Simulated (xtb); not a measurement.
# C2H7B2Cl (SMILES BB(C)CCl): GFN2-xTB

Aim: a geometry optimisation of C2H7B2Cl. 

The results are computed with xtb 6.7.1.

3 further runs of the same task are left out: 1 that didn't finish, 2 set aside as unsound or not needed.

### Step 1. Starting point

C2H7B2Cl: 12 atoms, total charge 0, spin state singlet. As SMILES, `BB(C)CCl`. Geometry: a rough force-field guess. This is one conformer, not always the lowest. The run starts from this shape.

Bond lengths: B1–B2 1.622 Å, B2–C3 1.563 Å, B2–C4 1.525 Å, C4–Cl5 1.808 Å, B1–H6 1.256 Å, B1–H7 1.185 Å, C3–H8 1.163 Å, C3–H9 1.175 Å, C3–H10 1.101 Å, C4–H11 1.111 Å, C4–H12 1.163 Å. Some angles: B1–B2–C3 117.8°, B1–B2–C4 122.9°, C3–B2–C4 119.3°, B2–C4–Cl5 112.6°, B2–B1–H6 119.4°, B2–B1–H7 124.5°, B2–C3–H8 111.3°, B2–C3–H9 109.8°, B2–C3–H10 113.3°, B2–C4–H11 114.9°.

### Step 2. A structure relaxation at GFN2-xTB

coord

```
$coord
      0.029290754932      3.190991534043      0.488116257991  b
      0.006047123599      0.153823706545      0.071053702286  b
      2.496139238018     -1.331123082186      0.634192087424  c
     -2.336079435262     -1.290682943119     -0.784047369107  c
     -3.308154553770     -0.454668105585     -3.950661436143  cl
     -1.947173798814      4.436887968009      0.074644181923  h
      1.819806258015      4.367723991848      1.139693825762  h
      4.155129802827     -0.607735921680     -0.613972017891  h
      3.120504749595     -0.982468612193      2.736890346296  h
      2.301308474569     -3.387900996229      0.389472554285  h
     -2.176019632507     -3.381475927405     -0.674443253879  h
     -4.015290069605     -0.817684494126      0.553500781903  h
$end
```

Run with:

```console
$ xtb coord --opt --gfn 2 --json | tee run.log
```

The program printed:

```text
* xtb version 6.7.1
[...]
          :  # basis functions                  33          :
[...]
          :  # electrons                        28          :
[...]
          :  Hamiltonian                  GFN2-xTB          :
[...]
          :  net charge                          0          :
          :  unpaired electrons                  0          :
[...]
   *** convergence criteria satisfied after 14 iterations ***
[...]
   *** GEOMETRY OPTIMIZATION CONVERGED AFTER 47 ITERATIONS ***
[...]
   *** convergence criteria satisfied after 3 iterations ***
[...]
         ::                     SUMMARY                     ::
         :::::::::::::::::::::::::::::::::::::::::::::::::::::
         :: total energy             -14.820370782897 Eh    ::
         :: gradient norm              0.000392585298 Eh/a0 ::
         :: HOMO-LUMO gap              3.374117715327 eV    ::
         ::.................................................::
         :: SCC energy               -14.963334528274 Eh    ::
         :: -> isotropic ES            0.034900569186 Eh    ::
         :: -> anisotropic ES          0.003434547816 Eh    ::
         :: -> anisotropic XC          0.002139756549 Eh    ::
         :: -> dispersion             -0.006315784515 Eh    ::
         :: repulsion energy           0.142963745378 Eh    ::
         :: add. restraining           0.000000000000 Eh    ::
         :: total charge               0.000000000000 e     ::
         :::::::::::::::::::::::::::::::::::::::::::::::::::::
[...]
        14        2.0000           -0.3844321             -10.4609 (HOMO)
        15                         -0.2604356              -7.0868 (LUMO)
[...]
     #   Z          covCN         q      C6AA      α(0)
     1   5          2.843     0.164    18.778     7.236
     2   5          2.842     0.193    18.344     7.152
     3   6          3.672    -0.187    24.448     7.086
     4   6          3.631    -0.051    21.903     6.738
     5  17          0.966    -0.206   105.645    15.725
     6   1          0.938    -0.069     4.593     3.351
     7   1          0.938    -0.076     4.782     3.419
     8   1          0.925     0.030     2.590     2.517
     9   1          0.924     0.052     2.292     2.367
    10   1          0.925     0.051     2.309     2.376
    11   1          0.925     0.056     2.246     2.344
    12   1          0.925     0.043     2.407     2.426
[...]
molecular dipole:
                 x           y           z       tot (Debye)
 q only:        0.315       0.088       0.806
   full:        0.234      -0.086       0.742       1.990
molecular quadrupole (traceless):
[...]
          | TOTAL ENERGY              -14.820370782897 Eh   |
          | GRADIENT NORM               0.000392585298 Eh/α |
          | HOMO-LUMO GAP               3.374117715327 eV   |
           -------------------------------------------------
[...]
```

Standard error:

```text
normal termination of xtb
```

It took 0.17 s on 1 thread of Arm Neoverse V2, shared host.

Step by step:

```
step  energy from the first frame kept (eV)
   0                                 0.0000
   2                                -0.4655
   4                                -0.4894
   6                                -0.4962
   8                                -0.5080
  10                                -0.5705
  12                                -0.5044
  14                                -0.6150
  16                                -0.6501
  18                                -0.6832
  20                                -0.7250
  22                                -0.7626
  24                                -0.7811
  26                                -0.7987
  28                                -0.8070
  30                                -0.8135
  32                                -0.8154
  34                                -0.8162
  36                                -0.8171
  38                                -0.8182
  40                                -0.8188
  42                                -0.8193
  44                                -0.8196
  46                                -0.8198
```

After the run. Bond lengths: B1–B2 1.630 Å, B2–C3 1.584 Å, B2–C4 1.600 Å, C4–Cl5 1.802 Å, B1–H6 1.172 Å, B1–H7 1.173 Å, C3–H8 1.087 Å, C3–H9 1.091 Å, C3–H10 1.089 Å, C4–H11 1.089 Å, C4–H12 1.089 Å. Some angles: B1–B2–C3 123.3°, B1–B2–C4 122.5°, C3–B2–C4 114.2°, B2–C4–Cl5 101.3°, B2–B1–H6 123.2°, B2–B1–H7 122.1°, B2–C3–H8 114.5°, B2–C3–H9 108.2°, B2–C3–H10 112.3°, B2–C4–H11 116.1°.

### Step 3. Outcome

At GFN2-xTB:

| quantity | value |
| --- | --- |
| total energy at the end | -14.82037 Eh |
| dipole moment | 1.99 D |
| HOMO energy | -10.46 eV |
| LUMO energy | -7.09 eV |
| HOMO–LUMO gap | 3.37 eV |
| dispersion energy | -16.58 kJ/mol |
| mean polarisability (D4 model) | 62.7 bohr³ |

**Reading.** At the final geometry: Bond lengths: B1–B2 1.630 Å, B2–C3 1.584 Å, B2–C4 1.600 Å, C4–Cl5 1.802 Å, B1–H6 1.172 Å, B1–H7 1.173 Å, C3–H8 1.087 Å, C3–H9 1.091 Å, C3–H10 1.089 Å, C4–H11 1.089 Å, C4–H12 1.089 Å. Some angles: B1–B2–C3 123.3°, B1–B2–C4 122.5°, C3–B2–C4 114.2°, B2–C4–Cl5 101.3°, B2–B1–H6 123.2°, B2–B1–H7 122.1°, B2–C3–H8 114.5°, B2–C3–H9 108.2°, B2–C3–H10 112.3°, B2–C4–H11 116.1°. The optimisation took 47 steps and changed the energy by -0.820 eV.
